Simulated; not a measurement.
**ThTe2 (fluorite): a single-point run**

The task is a single-point run on ThTe2 (fluorite). The structure is shown as the input types it.

Computed with an electronic-structure code (Kohn-Sham DFT, with the functional, basis and potentials that each input names, unless a step's input says otherwise).

1 further run of the same task is left out (it didn't finish).

## Step 1: The structure to begin with

The structure is cubic, space group Fm-3m (No. 225). The conventional cell has a = 7.434 Å, b = 7.434 Å, c = 7.434 Å, α = 90.00°, β = 90.00°, γ = 90.00°. Around Th (site symmetry m-3m) lie 8 Te at 3.22 Å. Te (site symmetry -43m) is surrounded by 4 Th at 3.22 Å.

As a file:

```cif
data_structure
_symmetry_space_group_name_H-M 'P 1'
_symmetry_Int_Tables_number 1
_cell_length_a 5.2569
_cell_length_b 5.2569
_cell_length_c 5.2569
_cell_angle_alpha 60.000
_cell_angle_beta 60.000
_cell_angle_gamma 60.000
_cell_volume 102.72
loop_
_atom_site_label
_atom_site_type_symbol
_atom_site_fract_x
_atom_site_fract_y
_atom_site_fract_z
_atom_site_occupancy
Th1 Th 0.00000 0.00000 0.00000 1
Te1 Te 0.25000 0.25000 0.25000 1
Te2 Te 0.75000 0.75000 0.75000 1
```

## Step 2: The run

input.yaml reads:

```yaml
crystal:
  lattice:
    - [0.0, 3.7171868031, 3.7171868031]
    - [3.7171868031, 0.0, 3.7171868031]
    - [3.7171868031, 3.7171868031, 0.0]
  atoms:
    - { symbol: Th, position: [0.0, 0.0, 0.0] }
    - { symbol: Te, position: [0.25, 0.25, 0.25] }
    - { symbol: Te, position: [0.75, 0.75, 0.75] }
basis:
  ecutwfc: 420
  ecutrho_ratio: 4
kpoints:
  mp_grid: { grid: [8, 8, 8] }
hamiltonian:
  xc: pbesol
  hubbard: { sites: [{ species: Th, l: f, u_eff: -5.0 }] }
scf:
  occupations: { method: gaussian, width: 0.05 }
  max_iter: 75
output:
  forces: true
  stress: true
```

On the command line:

```console
$ dft run input.yaml --threads 4 --pin off --max-ram 4096MiB --backend cpu --events-out ev --progress --plain --runs-dir out
```

Standard output, cut to the lines that bear on the results:

```text
Warning: RAYON_NUM_THREADS=4 ignored (pool sized by the plan → 4); use --threads N
Th: projections on atomic orbitals take those of the free atom [Xe 4f14 5d10] 5f0 6s2 6p6 6d2 7s2, of charge +0.00 (hamiltonian.pseudopotentials.projection_atoms); the dataset's partial waves leave at most 9.8e-5 of an orbital's norm unspanned inside its sphere
Te: projections on atomic orbitals take those of the free atom [Kr] 4d10 5s2 5p4, of charge +0.00 (hamiltonian.pseudopotentials.projection_atoms); the dataset's partial waves leave at most 7.8e-6 of an orbital's norm unspanned inside its sphere
[...]
Pseudopotentials: kind: paw
Pseudopotential: Th, paw, valence charge 12, recommended cutoff 420 eV (normal), Th.paw
Pseudopotential: Te, paw, valence charge 16, recommended cutoff 420 eV (normal), Te.paw
Functional definition: PBEsol
[...]
Crystal: 3 atoms, lattice volume = 102.724 Å³
Basis set: ecut = 420 eV, 1989 PW (Γ), exchange–correlation on 72×72×72 points (8 copies of the dense FFT grid, shifted against one another)
Bands: 26, of which v1, the nominal top of the filled ones, is band 22 counted from 1 (21 counted from 0)
Symmetry: 48 space group operations
Space group: Fm-3m (ITA 225), of the structure as read, at distance tolerance 4.7e-5 Å
k-points: 29 of 512
[...]
SCF iter   1: F=—  HF=-26868.103993 eV  |F-HF|=—  |Δ(HF+E_count)|=         —  Δρ=1.42e-1  dr2=4.85e1  ethr=3.10e-3  ⟨swp⟩=6.0  Hψ=3040  notcnv=0
[...]
SCF iter  11: F=-26864.521744 eV  HF=-26864.521744 eV  |F-HF|=1.00e-8  |Δ(HF+E_count)|=   2.74e-7  Δρ=2.11e-6  dr2=1.08e-8  ethr=2.27e-10  ⟨swp⟩=4.0  Hψ=3155  notcnv=0
[...]
SCF converged after 11 iterations
Free energy (F): -26864.521744 eV
[...]
E sigma→0 (E₀):  -26864.521744 eV
Fermi energy:    10.277313 eV
[...]
--- Forces (eV/Å), atoms counted from 1 ---
  atom   1  Th    -0.00000000     0.00000000     0.00000000
  atom   2  Te    -0.00000000     0.00000000    -0.00000000
  atom   3  Te     0.00000000    -0.00000000     0.00000000
[...]
--- Stress (GPa, compression-positive) ---
       -1.949516      -0.000000       0.000000
        0.000000      -1.949516       0.000000
       -0.000000      -0.000000      -1.949516
  P = ⅓ Tr σ = -1.9495 GPa (-19.495 kbar)
Occupation matrices written to <dir>
```

Run time: 4.7 s. Hardware: 4 threads of an Arm CPU, shared host; peak memory 0.52 GiB.

## Step 3: Checking the result

The run converged and reported no error. Convergence says nothing about whether the input makes sense.

The suspect setting: hamiltonian.hubbard.sites is [{species: Th, l: f, u_eff: -5.0}]. 

To check: delete hamiltonian.hubbard.sites.

## Step 4: Second run, to compare

Besides the cure, the input differs in scf.max_iter, output requests.

Edit input.yaml of step 2 so:

```diff
@@ -16,6 +16,4 @@
   xc: pbesol
-  hubbard: { sites: [{ species: Th, l: f, u_eff: -5.0 }] }
 scf:
   occupations: { method: gaussian, width: 0.05 }
-  max_iter: 75
 output:
@@ -23 +21,2 @@
   stress: true
+  eigenvalues: true
```

On the command line:

```console
$ dft run input.yaml --threads 4 --pin off --max-ram 4096MiB --backend cpu --events-out ev --progress --plain --runs-dir out
```

The main lines of its log:

```text
[...]
Basis set: ecut = 420 eV, 1989 PW (Γ), exchange–correlation on 72×72×72 points (8 copies of the dense FFT grid, shifted against one another)
[...]
k-points: 29 of 512
[...]
SCF iter   1: F=—  HF=-26862.448557 eV  |F-HF|=—  |Δ(HF+E_count)|=         —  Δρ=4.97e-3  dr2=2.48e-2  ethr=1.77e-3  ⟨swp⟩=6.0  Hψ=3159  notcnv=0
preconditioner: auto → none  [insulator: Δε(μ)=0.743 eV  Ē_g=9.865 eV  σ=0.050 eV  W_gap=1.00  n_scr=14 (ndim 8)  ℏωp=17.2 eV  f_vac=0.066  D(μ)=0.00/eV (n_scr^D=0)  ε∞_Penn≈4.0]
SCF iter   2: F=—  HF=-26862.455566 eV  |F-HF|=—  |Δ(HF+E_count)|=   7.01e-3  Δρ=3.63e-3  dr2=2.26e-2  ethr=5.64e-5  ⟨swp⟩=3.0  Hψ=1850  notcnv=0  defer=28
[...]
SCF iter   7: F=—  HF=-26862.455018 eV  |F-HF|=—  |Δ(HF+E_count)|=   1.43e-6  Δρ=2.61e-5  dr2=4.46e-7  ethr=5.28e-9  ⟨swp⟩=2.0  Hψ=1346  notcnv=0  defer=28
SCF iter   8: F=-26862.455018 eV  HF=-26862.455018 eV  |F-HF|=1.67e-8  |Δ(HF+E_count)|=   3.18e-7  Δρ=4.28e-6  dr2=1.21e-8  ethr=2.27e-10  ⟨swp⟩=9.9  Hψ=3714  notcnv=0
[...]
SCF converged after 8 iterations
Free energy (F): -26862.455018 eV
[...]
E sigma→0 (E₀):  -26862.455018 eV
Fermi energy:    10.606104 eV
[...]
  P = ⅓ Tr σ = -0.0000 GPa (-0.000 kbar)
[...]
```

It took 3.1 s on 4 threads of an Arm CPU, shared host; peak memory 0.45 GiB.

```tsv
run	ending	energy change	pressure (GPa)	gap (eV)	force (eV/Å)	cycles	time
first try	converged	-688.9 meV/atom (U changed: no physical gain or loss)	-1.9	0.82	0.00	11	4.7 s
second try	converged	0	0.0	0.71	0.00	8	3.1 s
```

## Step 5: What came out

| quantity | value |
| --- | --- |
| first try | converged, 11 SCF cycles |
| fault in the input | unphysical U |
| second try | converged, 8 SCF cycles |
| energy (zero set by the potentials) | -26862.4550 eV |
| pressure | 0.00 GPa |
| gap on the mesh | 0.71 eV |
| largest force | 0.000 eV/Å |

What this shows: Both runs converge, but their results differ; on mending, the pressure goes from -1.9 to 0.0 GPa, the gap on the mesh goes from 0.82 to 0.71 eV. Only the second answers the question as it was meant. The gap of the reference lacks spin-orbit coupling, though the cell holds Te and Th.
